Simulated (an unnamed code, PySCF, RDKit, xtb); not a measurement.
# Isomers of C2H6O2Si, a sample narrowed down

A sample of isomers of C2H6O2Si is drawn. Aim: find which of them has the lowest free energy at 298.15 K, then its properties. The sample is small against all isomers, and the most stable one of this formula need not be in it.

The funnel: GFN2-xTB relaxations, single points with a density functional, relaxations at PBE0-D3(BJ)/def2-SVP, harmonic vibrations, and a last energy at a higher level. All values are calculated.

## 1. Candidates

Isomers were taken from a list of plausible structures; this is a sample, not all of them. That gives 8 candidates.

```csv
label,SMILES,spin
c053,CO[SiH2]C=O,singlet
c086,C=C[SiH](O)O,singlet
c246,O=CC[SiH2]O,singlet
c267,C[SiH2]OC=O,singlet
c288,O=C(O)C[SiH3],singlet
c328,C=CO[SiH2]O,singlet
c417,O=CCO[SiH3],singlet
c837,O=COC[SiH3],singlet
```

Candidates are built by distance geometry, with a force field where one applies, in up to four conformers (letters a to d).

## 2. Cheap relaxation of all starts

All 18 starts are relaxed the same way. One of them, c328b (taken from a list of plausible isomers, embedded by distance geometry and MMFF94), in full:

File start.xyz:

```xyz
11
c328b
C     -0.468594    -1.651144    -2.078974
C     -0.052827    -1.548443    -0.859399
O     -0.734755    -0.685391     0.043128
O     -1.246251     0.498387     2.366015
Si    -0.247356    -0.596060     1.576567
H     -1.254390    -1.075419    -2.519659
H      0.120578    -2.309333    -2.787535
H      0.786917    -2.115693    -0.437817
H     -0.340688    -1.883427     2.267842
H      1.138089    -0.080239     1.663948
H     -1.899349     0.869117     1.775887
```

Command:

```
xtb start.xyz --gfn 2 --opt
```

The program printed, shortened:

```text
* xtb version 6.7.1
[...]
          :  # basis functions                  32          :
[...]
          :  # electrons                        30          :
[...]
          :  Hamiltonian                  GFN2-xTB          :
[...]
          :  net charge                          0          :
          :  unpaired electrons                  0          :
[...]
   *** convergence criteria satisfied after 12 iterations ***
[...]
   *** GEOMETRY OPTIMIZATION CONVERGED AFTER 10 ITERATIONS ***
[...]
   *** convergence criteria satisfied after 3 iterations ***
[...]
         ::                     SUMMARY                     ::
         :::::::::::::::::::::::::::::::::::::::::::::::::::::
         :: total energy             -17.274922156816 Eh    ::
         :: gradient norm              0.000644975814 Eh/a0 ::
         :: HOMO-LUMO gap              5.104605948786 eV    ::
         ::.................................................::
         :: SCC energy               -17.458481701053 Eh    ::
         :: -> isotropic ES            0.055455912464 Eh    ::
         :: -> anisotropic ES          0.001442072734 Eh    ::
         :: -> anisotropic XC          0.001412921589 Eh    ::
         :: -> dispersion             -0.005747766233 Eh    ::
         :: repulsion energy           0.183559544236 Eh    ::
         :: add. restraining           0.000000000000 Eh    ::
         :: total charge               0.000000000000 e     ::
         :::::::::::::::::::::::::::::::::::::::::::::::::::::
[...]
        15        2.0000           -0.3914852             -10.6529 (HOMO)
        16                         -0.2038944              -5.5482 (LUMO)
[...]
          | TOTAL ENERGY              -17.274922156816 Eh   |
          | GRADIENT NORM               0.000644975814 Eh/α |
          | HOMO-LUMO GAP               5.104605948786 eV   |
           -------------------------------------------------
[...]
```

## 3. What the search left

18 of the 18 relaxations converged. 18 distinct structures remain:

| label | start | SMILES after | spin | energy (kcal/mol) |
| --- | --- | --- | --- | --- |
| c328b | drawn | C=CO[SiH2]O | singlet | 0.0 |
| c328c | drawn | C=CO[SiH2]O | singlet | 0.4 |
| c328a | drawn | C=CO[SiH2]O | singlet | 1.8 |
| c086a | drawn | C=C[SiH](O)O | singlet | 13.7 |
| c086b | drawn | C=C[SiH](O)O | singlet | 14.1 |
| c267b | drawn | C[SiH2]OC=O | singlet | 16.9 |
| c267a | drawn | C[SiH2]OC=O | singlet | 17.3 |
| c246a | drawn | O=CC[SiH2]O | singlet | 27.5 |
| c246b | drawn | O=CC[SiH2]O | singlet | 29.9 |
| c246c | drawn | O=CC[SiH2]O | singlet | 31.1 |
| c417a | drawn | O=CCO[SiH3] | singlet | 32.4 |
| c246d | drawn | O=CC[SiH2]O | singlet | 32.4 |
| c417b | drawn | O=CCO[SiH3] | singlet | 35.0 |
| c288a | drawn | O=C(O)C[SiH3] | singlet | 40.5 |
| c053b | drawn | CO[SiH2]C=O | singlet | 45.0 |
| c053a | drawn | CO[SiH2]C=O | singlet | 46.7 |
| c837a | drawn | O=COC[SiH3] | singlet | 47.3 |
| c837b | drawn | O=COC[SiH3] | singlet | 51.7 |

## 4. Second filter: single points

A choice of the minima (the low ones first, few conformers of a pattern, up to a cap) and the lowest that fell apart get a single point at r2SCAN-D4/def2-SVP on the tight-binding geometry, and one at HF/STO-3G for comparison. The lowest singlets are also tried as triplets at the same geometry (label ending in t). The first, c328b:

File input.yaml:

```yaml
crystal:
  periodic: [false, false, false]
  atoms:
    - {symbol: C, position_ang: [-0.471159, -1.611567, -2.099349]}
    - {symbol: C, position_ang: [-0.021544, -1.574337, -0.856987]}
    - {symbol: O, position_ang: [-0.581713, -0.798455, 0.088237]}
    - {symbol: O, position_ang: [-1.283080, 0.471558, 2.200310]}
    - {symbol: Si, position_ang: [-0.197025, -0.597294, 1.663856]}
    - {symbol: H, position_ang: [-1.312397, -1.016980, -2.408523]}
    - {symbol: H, position_ang: [-0.006840, -2.240240, -2.834723]}
    - {symbol: H, position_ang: [0.825142, -2.169581, -0.535188]}
    - {symbol: H, position_ang: [-0.361792, -1.849207, 2.395675]}
    - {symbol: H, position_ang: [1.142793, -0.031926, 1.791602]}
    - {symbol: H, position_ang: [-1.931011, 0.840384, 1.605093]}
basis:
  gaussian:
    orbitals: def2-SVP
scf:
  lower_state_search: off
hamiltonian:
  xc: r2scan
  dispersion: d4
```

Command:

```
dft run input.yaml --threads 2 --pin off --max-ram 4350MiB --events-out events.jsonl --progress --plain --runs-dir runs
```

The program printed, shortened:

```text
Warning: RAYON_NUM_THREADS=2 ignored (pool sized by the plan → 2); use --threads N
Functional definition: r2SCAN
  name "r2SCAN"
[...]
1146 factors; their error is unknown
[...]
mean field -14133.14573030 eV, -519.3835257984 hartree, gradient 5.2e-6 eV, S^2 0.000000; 0 other end points of the search recorded, 0 dependent functions left out
reference -14133.14574094 eV, -519.3835261894 hartree; 24, 24 occupied and 80, 80 virtual orbitals, 1146 factors
Total energy: -14133.19699459 eV, -519.3854097262 hartree
Checks for a lower state left out: stability, starts, cluster_reference, orbital_swaps, neighbouring_geometries, increment
```

Wall time 1.8 s (2 threads of Arm Neoverse V1, shared host).

Relative energies in kcal/mol, each column from its lowest structure that stays in one piece:

```csv
label,SMILES,spin,GFN2-xTB,HF/STO-3G,r2SCAN-D4/def2-SVP
c086b,C=C[SiH](O)O,singlet,14.1,26.9,0.0
c086a,C=C[SiH](O)O,singlet,13.7,27.4,1.6
c267b,C[SiH2]OC=O,singlet,16.9,0.0,7.2
c267a,C[SiH2]OC=O,singlet,17.3,1.0,7.2
c328c,C=CO[SiH2]O,singlet,0.4,29.0,12.8
c328b,C=CO[SiH2]O,singlet,0.0,30.1,15.0
c246a,O=CC[SiH2]O,singlet,27.5,27.2,19.8
c246b,O=CC[SiH2]O,singlet,29.9,26.7,23.5
c086bt,C=C[SiH](O)O,triplet,–,–,95.0
c267bt,C[SiH2]OC=O,triplet,–,–,127.8
```

Measured from c086b, GFN2-xTB misplaces c328b by 29 kcal/mol against r2SCAN-D4/def2-SVP, so minima dropped on its energies alone could hide the lowest isomer.

## 5. Third filter: density-functional geometries

4 candidates are relaxed at PBE0-D3(BJ)/def2-SVP (chosen among the lowest in one piece, one conformer a pattern). The first, c086b:

File input.yaml:

```yaml
crystal:
  periodic: [false, false, false]
  atoms:
    - {symbol: C, position_ang: [-1.581733, 0.292305, -0.880339]}
    - {symbol: C, position_ang: [-0.978687, -0.622002, -0.137573]}
    - {symbol: O, position_ang: [0.564966, -1.904667, -2.287656]}
    - {symbol: O, position_ang: [0.398094, -2.965823, 0.211398]}
    - {symbol: Si, position_ang: [0.526791, -1.607741, -0.683758]}
    - {symbol: H, position_ang: [-1.239235, 0.526367, -1.876476]}
    - {symbol: H, position_ang: [-2.439642, 0.852063, -0.538151]}
    - {symbol: H, position_ang: [-1.358220, -0.810050, 0.858074]}
    - {symbol: H, position_ang: [1.814662, -0.951685, -0.508370]}
    - {symbol: H, position_ang: [-0.213545, -2.181946, -2.762913]}
    - {symbol: H, position_ang: [1.016403, -3.683126, 0.105819]}
basis:
  gaussian:
    orbitals: def2-SVP
hamiltonian:
  xc: pbe0
  dispersion: d3bj
scf:
  lower_state_search: off
relax:
  f_tol: 0.003
```

Command:

```
dft run input.yaml --threads 2 --pin off --max-ram 4350MiB --events-out events.jsonl --progress --plain --runs-dir runs
```

The program printed, shortened:

```text
Warning: RAYON_NUM_THREADS=2 ignored (pool sized by the plan → 2); use --threads N
[...]
Functional definition: PBE0
  name "PBE0"
[...]
1108 factors; integrals over basis functions are off by at most 4.2e-4 eV
[...]
mean field -14127.58284814 eV, -519.1790936495 hartree, gradient 5.3e-6 eV, S^2 0.000000; 0 other end points of the search recorded, 0 dependent functions left out
[...]
Atom 7 at    -1.242440    -0.611811     0.961560 Å, force     0.000016     0.000249     0.000621 eV/Å
Atom 8 at     1.849432    -1.025096    -0.314026 Å, force    -0.000326     0.000400     0.000016 eV/Å
Atom 9 at    -0.273222    -2.057714    -2.700908 Å, force    -0.000033    -0.000504     0.000093 eV/Å
Atom 10 at     1.064653    -3.693255     0.032638 Å, force    -0.000015    -0.000318     0.000118 eV/Å
Dipole moment:    -0.118188    -0.112618    -0.051252 e Å
Checks for a lower state left out: stability, starts, cluster_reference, orbital_swaps, neighbouring_geometries, increment
```

Run time: 26 s. Hardware: 2 threads of Arm Neoverse V1, shared host.

Energy change by step (eV): 0.0000, -0.0740, -0.0867, -0.1101, -0.1132, -0.1152, -0.1160, -0.1165, -0.1170, -0.1171, -0.1172, -0.1172, -0.1172, -0.1172.

After the run. Bond lengths: C1–C2 1.338 Å, C2–Si5 1.858 Å, O3–Si5 1.665 Å, O4–Si5 1.664 Å, C1–H6 1.096 Å, C1–H7 1.096 Å, C2–H8 1.098 Å, Si5–H9 1.488 Å, O3–H10 0.963 Å, O4–H11 0.962 Å. Some angles: C1–C2–Si5 121.8°, C2–Si5–O3 110.1°, C2–Si5–O4 105.4°, O3–Si5–O4 113.0°, C1–C2–H8 118.6°, Si5–C2–H8 119.6°, C2–C1–H6 121.2°, C2–C1–H7 122.5°, C2–Si5–H9 114.3°, O3–Si5–H9 103.8°.

## 6. The relaxed candidates

| label | spin | r2SCAN-D4/def2-SVP (kcal/mol) | PBE0-D3(BJ)/def2-SVP, relaxed (kcal/mol) | time |
| --- | --- | --- | --- | --- |
| c086b | singlet | 0.0 | 0.0 | 26 s |
| c267b | singlet | 7.2 | 7.3 | 17 s |
| c328c | singlet | 12.8 | 11.9 | 23 s |
| c246a | singlet | 19.8 | 18.9 | 30 s |

c086b: Bond lengths: C1–C2 1.338 Å, C2–Si5 1.858 Å, O3–Si5 1.665 Å, O4–Si5 1.664 Å, C1–H6 1.096 Å, C1–H7 1.096 Å, C2–H8 1.098 Å, Si5–H9 1.488 Å, O3–H10 0.963 Å, O4–H11 0.962 Å. Some angles: C1–C2–Si5 121.8°, C2–Si5–O3 110.1°, C2–Si5–O4 105.4°, O3–Si5–O4 113.0°, C1–C2–H8 118.6°, Si5–C2–H8 119.6°, C2–C1–H6 121.2°, C2–C1–H7 122.5°, C2–Si5–H9 114.3°, O3–Si5–H9 103.8°.

c267b: Bond lengths: C2–O3 1.327 Å, C2–O4 1.199 Å, C1–Si5 1.861 Å, O3–Si5 1.727 Å, C1–H6 1.100 Å, C1–H7 1.100 Å, C1–H8 1.101 Å, Si5–H9 1.488 Å, Si5–H10 1.488 Å, C2–H11 1.111 Å. Some angles: C2–O3–Si5 119.2°, O3–C2–O4 124.6°, C1–Si5–O3 104.2°, O3–C2–H11 111.2°, O4–C2–H11 124.2°, C1–Si5–H9 112.0°, C1–Si5–H10 112.0°, O3–Si5–H9 108.7°, O3–Si5–H10 108.7°, Si5–C1–H6 110.8°.

c328c: Bond lengths: C1–C2 1.335 Å, C2–O3 1.353 Å, O3–Si5 1.677 Å, O4–Si5 1.657 Å, C1–H6 1.093 Å, C1–H7 1.091 Å, C2–H8 1.096 Å, Si5–H9 1.486 Å, Si5–H10 1.483 Å, O4–H11 0.962 Å. Some angles: C1–C2–O3 126.5°, C2–O3–Si5 126.7°, O3–Si5–O4 112.9°, C1–C2–H8 121.7°, O3–C2–H8 111.8°, C2–C1–H6 122.2°, C2–C1–H7 119.3°, O3–Si5–H9 103.1°, O3–Si5–H10 109.7°, O4–Si5–H9 112.1°.

c246a: Bond lengths: C1–C2 1.492 Å, C1–O3 1.211 Å, C2–Si5 1.908 Å, O4–Si5 1.656 Å, C1–H6 1.118 Å, C2–H7 1.100 Å, C2–H8 1.105 Å, Si5–H9 1.488 Å, Si5–H10 1.495 Å, O4–H11 0.972 Å. Some angles: C1–C2–Si5 109.3°, C2–C1–O3 123.4°, C2–Si5–O4 106.2°, C1–C2–H7 112.3°, C1–C2–H8 108.3°, Si5–C2–H7 113.5°, Si5–C2–H8 104.3°, C2–C1–H6 116.9°, O3–C1–H6 119.6°, C2–Si5–H9 109.7°.

## 7. Vibrations and thermal terms

The lowest few in one piece go on as finalists (c246a drops out). Harmonic vibrations at PBE0-D3(BJ)/def2-SVP test each finalist and give the zero-point energy and the thermal terms. The first, c086b:

File input.yaml:

```yaml
crystal:
  periodic: [false, false, false]
  atoms:
    - {symbol: C, position_ang: [-1.593505, 0.211874, -0.936222]}
    - {symbol: C, position_ang: [-0.924499, -0.578594, -0.088452]}
    - {symbol: O, position_ang: [0.536717, -1.721330, -2.304165]}
    - {symbol: O, position_ang: [0.328295, -3.079305, 0.107899]}
    - {symbol: Si, position_ang: [0.520092, -1.607468, -0.643242]}
    - {symbol: H, position_ang: [-1.310248, 0.281064, -1.993146]}
    - {symbol: H, position_ang: [-2.445421, 0.825330, -0.621881]}
    - {symbol: H, position_ang: [-1.242440, -0.611811, 0.961560]}
    - {symbol: H, position_ang: [1.849432, -1.025096, -0.314026]}
    - {symbol: H, position_ang: [-0.273222, -2.057714, -2.700908]}
    - {symbol: H, position_ang: [1.064653, -3.693255, 0.032638]}
basis:
  gaussian:
    orbitals: def2-SVP
hamiltonian:
  xc: pbe0
  dispersion: d3bj
scf:
  lower_state_search: "off"
phonons: {}
```

Command:

```
dft run input.yaml --threads 2 --pin off --max-ram 4350MiB --events-out events.jsonl --progress --plain --runs-dir runs
```

The program printed, shortened:

```text
Warning: RAYON_NUM_THREADS=2 ignored (pool sized by the plan → 2); use --threads N
Functional definition: PBE0
  name "PBE0"
[...]
1108 factors; integrals over basis functions are off by at most 4.6e-4 eV
[...]
mean field -14127.69846506 eV, -519.1833424931 hartree, gradient 7.2e-6 eV, S^2 0.000000; 0 other end points of the search recorded, 0 dependent functions left out
[...]
Atom 10 at     1.064653    -3.693255     0.032638 Å, force     0.000010    -0.000332     0.000126 eV/Å
Dipole moment:    -0.118189    -0.112619    -0.051251 e Å
Vibrations: 92.82 165.95 235.66 269.80 313.47 360.64 421.71 538.47 678.66 770.32 786.92 852.39 894.81 905.17 948.83 1002.96 1007.44 1049.08 1270.59 1416.04 1688.04 2261.70 3138.76 3170.37 3235.94 3919.02 3931.79 cm⁻¹, zero-point energy 2.190017 eV
Checks for a lower state left out: stability, starts, cluster_reference, orbital_swaps, neighbouring_geometries, increment
```

Wall time 1.8 min (2 threads of Arm Neoverse V1, shared host).

## 8. Thermal terms of the finalists

At 298.15 K and 1 atm, ideal gas, rigid rotor and harmonic oscillator:

| label | SMILES | spin | point group | lowest mode (cm⁻¹) | zero-point (kcal/mol) | G − E (kcal/mol) |
| --- | --- | --- | --- | --- | --- | --- |
| c086b | C=C[SiH](O)O | singlet | C1 | 93 | 50.5 | 31.0 |
| c267b | C[SiH2]OC=O | singlet | Cs | 88 | 49.3 | 30.1 |
| c328c | C=CO[SiH2]O | singlet | C1 | 92 | 49.8 | 30.2 |

Chiral structures get −RT ln 2 for their mirror image.

## 9. Last filter: a higher level

Single points at CCSD(T)/def2-SVP + MP2/def2-TZVPP - MP2/def2-SVP on the refined geometries decide the order.

c086b, CCSD(T)/def2-SVP:

input.yaml: that of step 7 with these lines changed.

```diff
@@ -1 +1,4 @@
+basis:
+  gaussian:
+    orbitals: def2-SVP
 crystal:
@@ -14,10 +17,4 @@
     - {symbol: H, position_ang: [1.064653, -3.693255, 0.032638]}
-basis:
-  gaussian:
-    orbitals: def2-SVP
-hamiltonian:
-  xc: pbe0
-  dispersion: d3bj
-scf:
-  lower_state_search: "off"
-phonons: {}
+correlation:
+  method: ccsd_t
+  frozen_orbitals: {H: 0, O: 1, Si: 5, C: 1}
```

Command:

```
dft run input.yaml --threads 2 --pin off --max-ram 4350MiB --events-out events.jsonl --progress --plain --runs-dir runs
```

The program printed, shortened:

```text
Warning: RAYON_NUM_THREADS=2 ignored (pool sized by the plan → 2); use --threads N
Functional definition: HF
  name "HF"
[...]
1027 factors; integrals over basis functions are off by at most 1.1e-3 eV
[...]
mean field -14087.22852280 eV, -517.6960995465 hartree, gradient 1.6e-6 eV, S^2 0.000000; 0 other end points of the search recorded, 0 dependent functions left out; unrestricted orbitals would lower it
9 core orbitals not correlated: weight in the atoms' cores, before any rotation towards them, 1.000 or more for the frozen orbitals, at most 0.000 for the correlated occupied ones
reference -14087.22852280 eV, -517.6960995465 hartree; 15, 15 occupied and 80, 80 virtual orbitals, 1027 factors
second order -19.97031750 eV of doubles, -0.00000000 eV of singles
cycle   1  -20.50886949 eV  change   -5.4e-1 eV  update   1.0e-1
[...]
cycle   8  -21.14672561 eV  change    3.7e-5 eV  update   3.7e-5
perturbative correction -0.57596633 eV, -0.0211663722 hartree
Total energy: -14108.95121474 eV, -518.4943937512 hartree
```

It took 9 s on 2 threads of Arm Neoverse V1, shared host.

## 10. c086b at MP2/def2-TZVPP

input.yaml: that of step 9 with these lines changed.

```diff
@@ -1,4 +1 @@
-basis:
-  gaussian:
-    orbitals: def2-SVP
 crystal:
@@ -17,4 +14,7 @@
     - {symbol: H, position_ang: [1.064653, -3.693255, 0.032638]}
+basis:
+  gaussian:
+    orbitals: def2-TZVPP
 correlation:
-  method: ccsd_t
+  method: mp2
   frozen_orbitals: {H: 0, O: 1, Si: 5, C: 1}
```

Command:

```
dft run input.yaml --threads 2 --pin off --max-ram 4350MiB --events-out events.jsonl --progress --plain --runs-dir runs
```

The program printed, shortened:

```text
Warning: RAYON_NUM_THREADS=2 ignored (pool sized by the plan → 2); use --threads N
Functional definition: HF
  name "HF"
[...]
1494 factors; integrals over basis functions are off by at most 1.2e-3 eV
[...]
mean field -14097.96253865 eV, -518.0905673533 hartree, gradient 7.2e-6 eV, S^2 0.000000; 0 other end points of the search recorded, 0 dependent functions left out
9 core orbitals not correlated: weight in the atoms' cores, before any rotation towards them, 1.000 or more for the frozen orbitals, at most 0.000 for the correlated occupied ones
reference -14097.96253865 eV, -518.0905673533 hartree; 15, 15 occupied and 226, 226 virtual orbitals, 1494 factors
second order -25.18161743 eV of doubles, -0.00000000 eV of singles
Total energy: -14123.14415608 eV, -519.0159747250 hartree
```

Run time: 5.7 s. Hardware: 2 threads of Arm Neoverse V1, shared host.

## 11. c267b at CCSD(T)/def2-SVP

File input.yaml:

```yaml
crystal:
  periodic: [false, false, false]
  atoms:
    - {symbol: C, position_ang: [0.689370, -0.195996, -0.995627]}
    - {symbol: C, position_ang: [0.510348, 2.101197, 2.392470]}
    - {symbol: O, position_ang: [0.309226, 1.201004, 1.438145]}
    - {symbol: O, position_ang: [1.365053, 2.942322, 2.366640]}
    - {symbol: Si, position_ang: [1.329205, 1.208162, 0.044307]}
    - {symbol: H, position_ang: [0.761155, -1.149838, -0.451639]}
    - {symbol: H, position_ang: [-0.363733, -0.031767, -1.269290]}
    - {symbol: H, position_ang: [1.275740, -0.284615, -1.923495]}
    - {symbol: H, position_ang: [2.734336, 0.983755, 0.480589]}
    - {symbol: H, position_ang: [1.187894, 2.520659, -0.643046]}
    - {symbol: H, position_ang: [-0.217309, 1.975791, 3.222249]}
basis:
  gaussian: {orbitals: def2-SVP}
total_charge: 0
correlation: {method: ccsd_t, frozen_orbitals: {H: 0, O: 1, Si: 5, C: 1}}
```

Command:

```
dft run input.yaml --threads 2 --pin off --max-ram 4350MiB --events-out events.jsonl --progress --plain --runs-dir runs
```

The program printed, shortened:

```text
Warning: RAYON_NUM_THREADS=2 ignored (pool sized by the plan → 2); use --threads N
Functional definition: HF
  name "HF"
[...]
1027 factors; integrals over basis functions are off by at most 1.1e-3 eV
[...]
mean field -14086.78075227 eV, -517.6796442831 hartree, gradient 7.5e-6 eV, S^2 0.000000; 0 other end points of the search recorded, 0 dependent functions left out
9 core orbitals not correlated: weight in the atoms' cores, before any rotation towards them, 1.000 or more for the frozen orbitals, at most 0.000 for the correlated occupied ones
reference -14086.78075227 eV, -517.6796442831 hartree; 15, 15 occupied and 80, 80 virtual orbitals, 1027 factors
second order -19.96643873 eV of doubles, -0.00000000 eV of singles
cycle   1  -20.39585991 eV  change   -4.3e-1 eV  update   1.2e-1
[...]
cycle   9  -21.13600249 eV  change   -1.1e-5 eV  update   1.6e-5
perturbative correction -0.61771043 eV, -0.0227004398 hartree
Total energy: -14108.53446520 eV, -518.4790784878 hartree
```

Run time: 9 s. Hardware: 2 threads of Arm Neoverse V1, shared host.

For c086b the log finds that unrestricted Hartree-Fock orbitals lie lower, a sign to watch the closed-shell reference there.

## 12. The ranking

Energies in kcal/mol from c086b; G adds the thermal terms to the CCSD(T)/def2-SVP + MP2/def2-TZVPP - MP2/def2-SVP energy. The columns left of the relaxed level are at the tight-binding geometries.

| label | SMILES | spin | GFN2-xTB | HF/STO-3G | r2SCAN-D4/def2-SVP | PBE0-D3(BJ)/def2-SVP | HF/def2-SVP | MP2/def2-SVP | CCSD(T)/def2-SVP + MP2/def2-TZVPP - MP2/def2-SVP | G | share at equilibrium | T1 |
| --- | --- | --- | --- | --- | --- | --- | --- | --- | --- | --- | --- | --- |
| c086b | C=C[SiH](O)O | singlet | 0.0 | 0.0 | 0.0 | 0.0 | 0.0 | 0.0 | 0.0 | 0.0 | 100.0 % | 0.012 |
| c328c | C=CO[SiH2]O | singlet | -13.7 | 2.1 | 12.8 | 11.9 | 12.4 | 13.6 | 17.0 | 16.3 | < 0.1 % | 0.013 |
| c267b | C[SiH2]OC=O | singlet | 2.8 | -26.9 | 7.2 | 7.3 | 10.3 | 10.4 | 22.2 | 21.3 | < 0.1 % | 0.015 |

Lowest found: c086b, `C=C[SiH](O)O`, a singlet of point group C1. Bond lengths: C1–C2 1.338 Å, C2–Si5 1.858 Å, O3–Si5 1.665 Å, O4–Si5 1.664 Å, C1–H6 1.096 Å, C1–H7 1.096 Å, C2–H8 1.098 Å, Si5–H9 1.488 Å, O3–H10 0.963 Å, O4–H11 0.962 Å. Some angles: C1–C2–Si5 121.8°, C2–Si5–O3 110.1°, C2–Si5–O4 105.4°, O3–Si5–O4 113.0°, C1–C2–H8 118.6°, Si5–C2–H8 119.6°, C2–C1–H6 121.2°, C2–C1–H7 122.5°, C2–Si5–H9 114.3°, O3–Si5–H9 103.8°.

```xyz
11

C    -1.5935    0.2119   -0.9362
C    -0.9245   -0.5786   -0.0885
O     0.5367   -1.7213   -2.3042
O     0.3283   -3.0793    0.1079
Si    0.5201   -1.6075   -0.6432
H    -1.3102    0.2811   -1.9931
H    -2.4454    0.8253   -0.6219
H    -1.2424   -0.6118    0.9616
H     1.8494   -1.0251   -0.3140
H    -0.2732   -2.0577   -2.7009
H     1.0647   -3.6933    0.0326
```

(Continued in part 2 of 2.)
